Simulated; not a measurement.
# LiF: what a guessed cell relaxes into, part 3 of 4

Where does this trial cell of LiF go when cell and atoms are let free, and does the end survive a random kick?

DFT PBE, scalar-relativistic, plane waves, PAW. The steps go on from the part before.

### Step 5. Variant: mp_grid.shift [0.5, 0.5, 0.5], chi_scale 0.0, f_tol 0.1, max_displacement 0.3

Input file input.yaml:

```yaml
crystal:
  lattice:
    - [-3.0866577756, 3.0866577756, 2.4360592151]
    - [3.0866577756, -3.0866577756, 2.4360592151]
    - [3.0866577756, 3.0866577756, -2.4360592151]
  atoms:
    - { symbol: Li, position: [0.452707178, 0.6596407047, 0.5] }
    - { symbol: Li, position: [0.1596407047, 0.952707178, 0.5] }
    - { symbol: Li, position: [0.952707178, 0.452707178, 0.7930664733] }
    - { symbol: Li, position: [0.6596407047, 0.1596407047, 0.2069335267] }
    - { symbol: F, position: [0.3464857758, 0.8464857758, 0.8053194343] }
    - { symbol: F, position: [0.0411663415, 0.5411663415, 0.1946805657] }
    - { symbol: F, position: [0.8464857758, 0.0411663415, 0.5] }
    - { symbol: F, position: [0.5411663415, 0.3464857758, 0.5] }
basis:
  ecutwfc: 420
kpoints:
  mp_grid: { grid: [6, 6, 6], shift: [0.5, 0.5, 0.5] }
hamiltonian:
  xc: pbe
scf:
  occupations: { method: gaussian, width: 0.02 }
  initial_density: { chi_scale: 0.0 }
output:
  forces: true
  eigenvalues: true
  stress: true
relax:
  adjacent_minimum: "off"
  f_tol: 0.1
  max_steps: 80
  cell: { stress_tol: 0.05 }
  max_displacement: 0.3
```

The run is started by

```sh
dft run input.yaml --threads 1 --pin off --max-ram 2560MiB --backend cpu --events-out ev --progress --plain --runs-dir out
```

Output:

```text
Warning: RAYON_NUM_THREADS=1 ignored (pool sized by the plan → 1); use --threads N
Engine: dft, aarch64-unknown-linux-gnu
Pseudopotentials: kind: paw
Pseudopotential: Li, paw, valence charge 3, recommended cutoff 420 eV (normal), Li.paw
Pseudopotential: F, paw, valence charge 7, recommended cutoff 420 eV (normal), F.paw
Functional definition: PBE
  parameter kappa = 0.804
  parameter beta = 0.06672455060314922
  exchange = pbe_x(kappa = kappa, mu = beta*pi^2/3)
  correlation = pbe_c(beta = beta)
Crystal: 8 atoms, lattice volume = 92.838 Å³
Basis set: ecut = 420 eV, 1817 PW (Γ), exchange–correlation on 72×72×72 points (8 copies of the dense FFT grid, shifted against one another)
Bands: 28, of which v1, the nominal top of the filled ones, is band 20 counted from 1 (19 counted from 0)
Symmetry: 8 space group operations
Space group: I4cm (ITA 108), of the structure as read, at distance tolerance 4.5e-5 Å
k-points: 28 of 216 (time reversal used)
Non-local potential: Li, projectors of the file, l = 0: 3, l = 1: 2, l = 2: 1
Non-local potential: F, projectors of the file, l = 0: 2, l = 1: 2, l = 2: 1
PAW form: soft (Blöchl's): semilocal exchange-correlation on the pseudo side does not see the compensation charge
PAW one-centre angular grid: Li, 110 points (default); XC on 64 Gauss nodes
PAW one-centre angular grid: F, 110 points (default); XC on 64 Gauss nodes
Initial density: superposition of atomic densities (chi_scale 0, normalization cell)
Initial wavefunctions: pseudopotential atomic-orbital guess
Functional: x = pbe(κ = 0.804, μ = 0.2195149727645171), c = pbe(β = 0.06672455060314922)
SCF iter   1: F=—  HF=-4067.893380 eV  |F-HF|=—  |Δ(HF+E_count)|=         —  Δρ=1.07e-1  dr2=1.08e1  ethr=3.10e-3  ⟨swp⟩=6.1  Hψ=3269  notcnv=0
preconditioner: auto → none  [insulator: Δε(μ)=9.452 eV  Ē_g=19.756 eV  σ=0.020 eV  W_gap=1.00  n_scr=16 (ndim 8)  ℏωp=21.8 eV  f_vac=0.000  D(μ)=0.00/eV (n_scr^D=0)  ε∞_Penn≈2.2]
SCF iter   2: F=—  HF=-4064.934248 eV  |F-HF|=—  |Δ(HF+E_count)|=    2.96e0  Δρ=7.02e-2  dr2=1.85e0  ethr=3.10e-3  ⟨swp⟩=3.3  Hψ=1727  notcnv=0  defer=85
SCF iter   3: F=—  HF=-4064.460693 eV  |F-HF|=—  |Δ(HF+E_count)|=   4.74e-1  Δρ=1.48e-2  dr2=1.98e-1  ethr=3.10e-3  ⟨swp⟩=2.5  Hψ=1279  notcnv=0  defer=85
SCF iter   4: F=—  HF=-4064.484994 eV  |F-HF|=—  |Δ(HF+E_count)|=   2.43e-2  Δρ=1.97e-3  dr2=1.78e-3  ethr=4.96e-4  ⟨swp⟩=2.7  Hψ=1301  notcnv=0  defer=87
SCF iter   5: F=—  HF=-4064.486230 eV  |F-HF|=—  |Δ(HF+E_count)|=   1.24e-3  Δρ=2.18e-4  dr2=2.88e-5  ethr=4.46e-6  ⟨swp⟩=2.2  Hψ=1236  notcnv=0  defer=88
SCF iter   6: F=—  HF=-4064.486287 eV  |F-HF|=—  |Δ(HF+E_count)|=   5.63e-5  Δρ=2.89e-5  dr2=4.48e-7  ethr=7.19e-8  ⟨swp⟩=2.0  Hψ=1163  notcnv=0  defer=88
SCF iter   7: F=-4064.486287 eV  HF=-4064.486287 eV  |F-HF|=5.82e-9  |Δ(HF+E_count)|=   8.28e-7  Δρ=2.82e-6  dr2=4.66e-9  ethr=2.50e-10  ⟨swp⟩=9.8  Hψ=3791  notcnv=0
SCF 1 converged in 7 iterations: F = -4064.486287 eV  dr2 = 4.66e-9
relax step   1: F+E_penalty+E_count = -4064.48628739 eV  Δ(F+E_penalty+E_count) = +0.000e0 eV  max|allowed force component| = 1.884e-2 eV/Å  Δτ_max = 0.0000 Å  P = +0.146 GPa  Ω = 92.838 Å³  (7 SCF iters, dr2 threshold 1.00e-7 eV, accepted)
Crystal: 8 atoms, lattice volume = 92.915 Å³
Basis set: ecut = 420 eV, 1841 PW (Γ), exchange–correlation on 72×72×72 points (8 copies of the dense FFT grid, shifted against one another)
Initial density: handed on by an earlier stage of this run
Initial wavefunctions: those handed on with the density
iter 1 solved again at ethr=2.66e-7 eV; its pass at ethr=3.10e-3 eV (dr2=1.06e-4 eV) is discarded
SCF iter   1: F=—  HF=-4064.486379 eV  |F-HF|=—  |Δ(HF+E_count)|=         —  Δρ=2.54e-4  dr2=9.44e-5  ethr=2.66e-7  ⟨swp⟩=2.8  Hψ=3619  notcnv=0
preconditioner: auto → none  [insulator: Δε(μ)=7.220 eV  Ē_g=17.971 eV  σ=0.020 eV  W_gap=1.00  n_scr=16 (ndim 8)  ℏωp=21.8 eV  f_vac=0.204  D(μ)=0.00/eV (n_scr^D=0)  ε∞_Penn≈2.5]
SCF iter   2: F=—  HF=-4064.486332 eV  |F-HF|=—  |Δ(HF+E_count)|=   4.65e-5  Δρ=1.10e-4  dr2=8.58e-6  ethr=2.36e-7  ⟨swp⟩=2.0  Hψ=1120  notcnv=0
SCF iter   3: F=—  HF=-4064.486329 eV  |F-HF|=—  |Δ(HF+E_count)|=   3.67e-6  Δρ=6.20e-5  dr2=2.18e-6  ethr=2.14e-8  ⟨swp⟩=2.0  Hψ=1160  notcnv=0
SCF iter   4: F=-4064.486328 eV  HF=-4064.486328 eV  |F-HF|=4.64e-8  |Δ(HF+E_count)|=   4.91e-7  Δρ=1.67e-5  dr2=7.96e-8  ethr=2.28e-10  ⟨swp⟩=2.9  Hψ=2635  notcnv=0
SCF 2 converged in 4 iterations: F = -4064.486328 eV  dr2 = 7.96e-8
relax step   2: F+E_penalty+E_count = -4064.48632817 eV  Δ(F+E_penalty+E_count) = -4.078e-5 eV  max|allowed force component| = 2.158e-3 eV/Å  Δτ_max = 0.0030 Å  P = +0.084 GPa  Ω = 92.915 Å³  energy of the carried Pulay correction = -2.444e-4 eV  (4 SCF iters, dr2 threshold 9.11e-8 eV, accepted)
Crystal: 8 atoms, lattice volume = 93.004 Å³
iter 1 solved again at ethr=2.88e-8 eV; its pass at ethr=3.10e-3 eV (dr2=1.15e-5 eV) is discarded
SCF iter   1: F=—  HF=-4064.486099 eV  |F-HF|=—  |Δ(HF+E_count)|=         —  Δρ=9.14e-5  dr2=9.17e-6  ethr=2.88e-8  ⟨swp⟩=2.8  Hψ=3757  notcnv=0
preconditioner: auto → none  [insulator: Δε(μ)=7.219 eV  Ē_g=17.965 eV  σ=0.020 eV  W_gap=1.00  n_scr=16 (ndim 8)  ℏωp=21.8 eV  f_vac=0.204  D(μ)=0.00/eV (n_scr^D=0)  ε∞_Penn≈2.5]
SCF iter   2: F=—  HF=-4064.486086 eV  |F-HF|=—  |Δ(HF+E_count)|=   1.30e-5  Δρ=6.01e-5  dr2=1.67e-6  ethr=2.29e-8  ⟨swp⟩=2.0  Hψ=1198  notcnv=0
SCF iter   3: F=—  HF=-4064.486086 eV  |F-HF|=—  |Δ(HF+E_count)|=   2.16e-7  Δρ=1.54e-5  dr2=2.60e-7  ethr=4.18e-9  ⟨swp⟩=2.0  Hψ=1115  notcnv=0
SCF iter   4: F=—  HF=-4064.486086 eV  |F-HF|=—  |Δ(HF+E_count)|=   7.07e-8  Δρ=5.33e-6  dr2=3.10e-8  ethr=6.50e-10  ⟨swp⟩=2.8  Hψ=1085  notcnv=0
SCF iter   5: F=-4064.486086 eV  HF=-4064.486086 eV  |F-HF|=7.14e-10  |Δ(HF+E_count)|=   1.36e-8  Δρ=9.46e-7  dr2=8.32e-10  ethr=7.13e-11  ⟨swp⟩=5.0  Hψ=2838  notcnv=0
SCF 3 converged in 5 iterations: F = -4064.486086 eV  dr2 = 8.32e-10
relax step   3: F+E_penalty+E_count = -4064.48608625 eV  Δ(F+E_penalty+E_count) = +2.419e-4 eV  max|allowed force component| = 1.881e-3 eV/Å  Δτ_max = 0.0002 Å  P = +0.032 GPa  Ω = 93.004 Å³  energy of the carried Pulay correction = -5.285e-4 eV  (5 SCF iters, dr2 threshold 2.85e-8 eV, accepted)
Initial wavefunctions: pseudopotential atomic-orbital guess (no wavefunctions were taken with the density)
iter 1 solved again at ethr=9.03e-8 eV; its pass at ethr=3.10e-3 eV (dr2=3.61e-5 eV) is discarded
SCF iter   1: F=—  HF=-4064.486602 eV  |F-HF|=—  |Δ(HF+E_count)|=         —  Δρ=1.95e-5  dr2=4.76e-8  ethr=9.03e-8  ⟨swp⟩=3.0  Hψ=5490  notcnv=0
preconditioner: auto → none  [insulator: Δε(μ)=7.220 eV  Ē_g=17.966 eV  σ=0.020 eV  W_gap=1.00  n_scr=16 (ndim 8)  ℏωp=21.8 eV  f_vac=0.204  D(μ)=0.00/eV (n_scr^D=0)  ε∞_Penn≈2.5]
SCF iter   2: F=—  HF=-4064.486593 eV  |F-HF|=—  |Δ(HF+E_count)|=   9.02e-6  Δρ=8.43e-6  dr2=1.61e-8  ethr=1.19e-10  ⟨swp⟩=2.0  Hψ=1344  notcnv=0
SCF iter   3: F=—  HF=-4064.486594 eV  |F-HF|=—  |Δ(HF+E_count)|=   5.29e-7  Δρ=4.35e-6  dr2=2.35e-9  ethr=4.02e-11  ⟨swp⟩=2.0  Hψ=1117  notcnv=0
SCF iter   4: F=-4064.486594 eV  HF=-4064.486594 eV  |F-HF|=7.10e-10  |Δ(HF+E_count)|=   1.50e-7  Δρ=2.90e-7  dr2=1.55e-11  ethr=1.00e-12  ⟨swp⟩=2.0  Hψ=2689  notcnv=0
SCF 4 converged in 4 iterations: F = -4064.486594 eV  dr2 = 1.55e-11
relax step   4: F+E_penalty+E_count = -4064.48659385 eV  Δ(F+E_penalty+E_count) = -5.076e-4 eV  max|allowed force component| = 1.871e-3 eV/Å  Δτ_max = 0.0000 Å  P = +0.044 GPa  Ω = 93.004 Å³  stress off target by 6.01e-2 GPa  SCF on the basis re-selected at this cell (its energy is not comparable with the rows above)  (4 SCF iters)
basis re-selected at this cell: Δ(F+E_penalty+E_count) = -5.076e-4 eV, ΔP = +0.012 GPa vs the last step (what re-selecting the basis moved, of the pressure what is left beyond the Pulay correction that the steps carried, after the strain that the cell walked since its last selection, with what the two solves' SCF thresholds leave and, on support functions, any second-order correction that the steps lacked; it is no measure of the basis error at this ecutwfc). This SCF's stress stands 6.01e-2 GPa from its target on what of the cell is left free (relax.cell.stress_tol is 5.00e-2 GPa) and its largest allowed force component is 1.87e-3 eV/Å (relax.f_tol is 1.00e-1 eV/Å): not within both, so this SCF does not close the relaxation
Crystal: 8 atoms, lattice volume = 93.020 Å³
iter 1 solved again at ethr=6.58e-9 eV; its pass at ethr=3.10e-3 eV (dr2=2.63e-6 eV) is discarded
SCF iter   1: F=—  HF=-4064.486569 eV  |F-HF|=—  |Δ(HF+E_count)|=         —  Δρ=5.79e-5  dr2=2.94e-6  ethr=6.58e-9  ⟨swp⟩=2.1  Hψ=3823  notcnv=0
preconditioner: auto → none  [insulator: Δε(μ)=7.217 eV  Ē_g=17.965 eV  σ=0.020 eV  W_gap=1.00  n_scr=16 (ndim 8)  ℏωp=21.8 eV  f_vac=0.204  D(μ)=0.00/eV (n_scr^D=0)  ε∞_Penn≈2.5]
SCF iter   2: F=—  HF=-4064.486558 eV  |F-HF|=—  |Δ(HF+E_count)|=   1.19e-5  Δρ=2.76e-5  dr2=5.40e-7  ethr=6.58e-9  ⟨swp⟩=2.0  Hψ=1117  notcnv=0
SCF iter   3: F=—  HF=-4064.486558 eV  |F-HF|=—  |Δ(HF+E_count)|=   7.26e-8  Δρ=1.85e-5  dr2=1.98e-7  ethr=1.35e-9  ⟨swp⟩=2.0  Hψ=1128  notcnv=0
SCF iter   4: F=-4064.486558 eV  HF=-4064.486558 eV  |F-HF|=1.10e-9  |Δ(HF+E_count)|=   4.36e-8  Δρ=3.04e-6  dr2=3.36e-9  ethr=2.26e-11  ⟨swp⟩=2.9  Hψ=2638  notcnv=0
SCF 5 converged in 4 iterations: F = -4064.486558 eV  dr2 = 3.36e-9
relax step   5: F+E_penalty+E_count = -4064.48655760 eV  Δ(F+E_penalty+E_count) = +3.626e-5 eV  max|allowed force component| = 9.424e-4 eV/Å  Δτ_max = 0.0006 Å  P = +0.033 GPa  Ω = 93.020 Å³  energy of the carried Pulay correction = -5.272e-5 eV  (4 SCF iters, dr2 threshold 9.03e-9 eV, accepted)
iter 1 solved again at ethr=8.82e-8 eV; its pass at ethr=3.10e-3 eV (dr2=3.53e-5 eV) is discarded
SCF iter   1: F=—  HF=-4064.486609 eV  |F-HF|=—  |Δ(HF+E_count)|=         —  Δρ=2.30e-5  dr2=1.60e-8  ethr=8.82e-8  ⟨swp⟩=3.0  Hψ=5496  notcnv=0
preconditioner: auto → none  [insulator: Δε(μ)=7.216 eV  Ē_g=17.965 eV  σ=0.020 eV  W_gap=1.00  n_scr=16 (ndim 8)  ℏωp=21.8 eV  f_vac=0.204  D(μ)=0.00/eV (n_scr^D=0)  ε∞_Penn≈2.5]
SCF iter   2: F=—  HF=-4064.486616 eV  |F-HF|=—  |Δ(HF+E_count)|=   6.25e-6  Δρ=1.14e-5  dr2=3.94e-9  ethr=4.00e-11  ⟨swp⟩=2.0  Hψ=1344  notcnv=0
SCF iter   3: F=—  HF=-4064.486622 eV  |F-HF|=—  |Δ(HF+E_count)|=   6.43e-6  Δρ=3.63e-6  dr2=1.28e-9  ethr=9.84e-12  ⟨swp⟩=2.0  Hψ=1143  notcnv=0
SCF iter   4: F=-4064.486623 eV  HF=-4064.486623 eV  |F-HF|=7.53e-9  |Δ(HF+E_count)|=   6.00e-7  Δρ=4.04e-7  dr2=1.43e-11  ethr=1.00e-12  ⟨swp⟩=2.2  Hψ=2587  notcnv=0
SCF 6 converged in 4 iterations: F = -4064.486623 eV  dr2 = 1.43e-11
relax step   6: F+E_penalty+E_count = -4064.48662278 eV  Δ(F+E_penalty+E_count) = -6.518e-5 eV  max|allowed force component| = 9.336e-4 eV/Å  Δτ_max = 0.0000 Å  P = +0.033 GPa  Ω = 93.020 Å³  stress off target by 3.69e-2 GPa  SCF on the basis re-selected at this cell (its energy is not comparable with the rows above)  (4 SCF iters)
basis re-selected at this cell: Δ(F+E_penalty+E_count) = -6.518e-5 eV, ΔP = +0.001 GPa vs the last step (what re-selecting the basis moved, of the pressure what is left beyond the Pulay correction that the steps carried, after the strain that the cell walked since its last selection, with what the two solves' SCF thresholds leave and, on support functions, any second-order correction that the steps lacked; it is no measure of the basis error at this ecutwfc). This SCF's stress stands 3.69e-2 GPa from its target on what of the cell is left free (relax.cell.stress_tol is 5.00e-2 GPa) and its largest allowed force component is 9.34e-4 eV/Å (relax.f_tol is 1.00e-1 eV/Å): within both
SCF converged after 4 iterations
Free energy (F): -4064.486623 eV
Harris-Foulkes:  -4064.486623 eV  (|F-HF|=7.53e-9)
Internal energy: -4064.486623 eV  (E = F + TS)
E sigma→0 (E₀):  -4064.486623 eV
Fermi energy:    1.804058 eV
--- Per-component energies (eV) ---
  E_band       = -570.147148
  E_kinetic    = 920.306270
  E_local      = -3381.762393  (includes V_loc(G=0)·N_el)
  E_nonlocal   = 161.569664
  E_hartree    = 1257.640840
  E_xc         = -366.205469
  E_vxc        = -469.520503  (∫ρ·V_xc dr)
  E_paw        = -887.093423  (= ΣΔE_a)
  E_vpaw       = -316.030224  (= ΣTr[D̂ρ^β])
  E_aug_tail   = 0.008191  (compensation charges beyond the density's cutoff)
  E_ewald      = -1768.950304
  E_smearing   = -0.000000  (= −TS)
  E_closure    = 0.000000  (closes the sum)
  Σ components = -4064.486623   (vs F -4064.486623, Δ=0.00e0)
--- Forces (eV/Å), atoms counted from 1 ---
  atom   1  Li    -0.00093357     0.00093357    -0.00027916
  atom   2  Li     0.00093357    -0.00093357    -0.00027916
  atom   3  Li     0.00093357     0.00093357    -0.00027916
  atom   4  Li    -0.00093357    -0.00093357    -0.00027916
  atom   5  F      0.00020160     0.00020160     0.00027948
  atom   6  F     -0.00020160    -0.00020160     0.00027948
  atom   7  F     -0.00020160     0.00020160     0.00027948
  atom   8  F      0.00020160    -0.00020160     0.00027948
  max |Σ_I F_I| component: 1.29e-6 eV/Å
--- Stress (GPa, compression-positive) ---
        0.036884       0.000000      -0.000000
        0.000000       0.036884       0.000000
       -0.000000       0.000000       0.025979
  P = ⅓ Tr σ = 0.0332 GPa (0.332 kbar)
--- Band table (eV; the first three rows and the last of 28) ---
  k-point 0: bands = ["-42.4070", "-42.3788", "-42.3604", "-42.3585", "-21.1255", "-21.0243", "-20.8701", "-20.8564", "-3.7394", "-3.4338", "-3.1140", "-3.0889", "-2.6345", "-2.5696", "-2.4372", "-2.4306", "-2.2677", "-2.1077", "-1.9417", "-1.9035", "5.7219", "9.9581", "10.1660", "11.0039", "11.5120", "12.1903", "12.5566", "12.9468"]
  k-point 1: bands = ["-42.4022", "-42.3787", "-42.3653", "-42.3585", "-21.1144", "-21.0022", "-20.9059", "-20.8565", "-3.7913", "-3.2994", "-3.0909", "-3.0468", "-2.7025", "-2.6782", "-2.3749", "-2.3505", "-2.2408", "-2.2308", "-1.9579", "-1.9529", "6.3048", "9.0442", "9.7600", "10.8838", "12.0998", "12.6669", "12.7439", "13.4129"]
  k-point 2: bands = ["-42.3995", "-42.3778", "-42.3690", "-42.3585", "-21.1093", "-20.9764", "-20.9380", "-20.8566", "-3.8208", "-3.1543", "-3.0671", "-3.0098", "-2.8533", "-2.7419", "-2.4152", "-2.3642", "-2.1888", "-2.0818", "-2.0736", "-1.9680", "6.7551", "8.4174", "9.6906", "10.7977", "12.2848", "12.8380", "13.3089", "13.3926"]
  k-point 27: bands = ["-42.3904", "-42.3777", "-42.3687", "-42.3680", "-21.0781", "-20.9592", "-20.9324", "-20.9120", "-3.7510", "-3.4663", "-3.3417", "-2.9441", "-2.5147", "-2.5027", "-2.4688", "-2.3201", "-2.2996", "-2.1328", "-2.0734", "-1.9910", "7.5531", "9.5337", "9.6127", "10.0760", "10.7906", "11.8610", "13.2841", "13.9846"]
--- Relaxed structure (4 steps of the walk, 4 accepted, 2 SCFs on fresh bases) ---
  F+E_penalty+E_count = -4064.48662278 eV   max|allowed force component| = 9.336e-4 eV/Å   (the final SCF, on the basis selected at the relaxed cell)
  cell:  # Å, volume = 93.0205 Å³
    - [-3.090980236848383, 3.090980236848383, 2.434031100454088]
    - [3.090980236848383, -3.090980236848383, 2.434031100454088]
    - [3.090980236848383, 3.090980236848383, -2.434031100454088]
  atoms:
    - { symbol: Li, position: [0.4522220864281147, 0.659725231954686, 0.5000000000000002] }
    - { symbol: Li, position: [0.15972523195468571, 0.9522220864281148, 0.5] }
    - { symbol: Li, position: [0.9522220864281147, 0.45222208642811457, 0.7924968544734289] }
    - { symbol: Li, position: [0.659725231954686, 0.15972523195468577, 0.20750314552657126] }
    - { symbol: F, position: [0.347017223775165, 0.847017223775165, 0.8059817659331305] }
    - { symbol: F, position: [0.04103545784203433, 0.5410354578420343, 0.19401823406686938] }
    - { symbol: F, position: [0.847017223775165, 0.041035457842034356, 0.5] }
    - { symbol: F, position: [0.5410354578420343, 0.34701722377516503, 0.5] }
```

It took 49 s on 1 thread of Arm Neoverse V1, shared host; peak memory 0.33 GiB.

| run | ending | energy change | pressure (GPa) | gap (eV) | force (eV/Å) | cycles | time |
| --- | --- | --- | --- | --- | --- | --- | --- |
| step 4 | converged | 0 | 0.0 | 7.07 | 0.00 | - | 47 s |
| variant | converged | 0.0 meV/atom | 0.0 | 7.22 | 0.00 | - | 49 s |

Changing the k-point mesh, start, convergence setting and walk settings moves the energy by 0.0 meV/atom, and the gap on the mesh goes from 7.07 to 7.22 eV. A gap read on a mesh depends on which points the mesh holds, and a coarse mesh shifts the density too.

### Step 6. Reference for the kick test

Input file input.yaml:

```yaml
crystal:
  lattice:
    - [0.0, 0.0, 4.8676685618]
    - [-3.091158945, 3.091158945, 2.4338342809]
    - [-3.091158945, -3.091158945, 2.4338342809]
  atoms:
    - { symbol: Li, position: [0.6596567534, 0.7924777225, 0.5] }
    - { symbol: Li, position: [0.9521344759, 0.2075222775, 0.5] }
    - { symbol: Li, position: [0.4521344759, 0.5, 0.2075222775] }
    - { symbol: Li, position: [0.1596567534, 0.5, 0.7924777225] }
    - { symbol: F, position: [0.8470863426, 0.5, 0.1940360856] }
    - { symbol: F, position: [0.5411224281, 0.5, 0.8059639144] }
    - { symbol: F, position: [0.0411224281, 0.8059639144, 0.5] }
    - { symbol: F, position: [0.3470863426, 0.1940360856, 0.5] }
basis:
  ecutwfc: 420
kpoints:
  mp_grid: { grid: [4, 4, 4] }
hamiltonian:
  xc: pbe
scf:
  occupations: { method: gaussian, width: 0.1 }
  lower_state_search: "off"
output:
  forces: true
  stress: true
  eigenvalues: true
```

The run is started by

```sh
dft run input.yaml --threads 1 --pin off --max-ram 2560MiB --backend cpu --events-out ev --progress --plain --runs-dir out
```

Output, cut to the lines that bear on the results:

```text
Warning: RAYON_NUM_THREADS=1 ignored (pool sized by the plan → 1); use --threads N
[...]
[... 4 set-up lines as earlier in the session ...]
[...]
Crystal: 8 atoms, lattice volume = 93.024 Å³
[...]
  atom   5  F      0.00054726     0.00054726    -0.00129200
  atom   6  F     -0.00054726    -0.00054726    -0.00129200
  atom   7  F     -0.00054726     0.00054726    -0.00129200
  atom   8  F      0.00054726    -0.00054726    -0.00129200
[...]
--- Stress (GPa, compression-positive) ---
        0.040013       0.000000      -0.000000
        0.000000       0.040013       0.000000
       -0.000000       0.000000       0.012652
  P = ⅓ Tr σ = 0.0309 GPa (0.309 kbar)
--- Band table (eV; the first three rows and the last of 13) ---
[... band rows left out ...]
[...]
```

Run time: 3 s. Hardware: 1 thread of Arm Neoverse V1, shared host; peak memory 0.29 GiB.

The cell holds 8 atoms.

(Continued in part 4 of 4.)
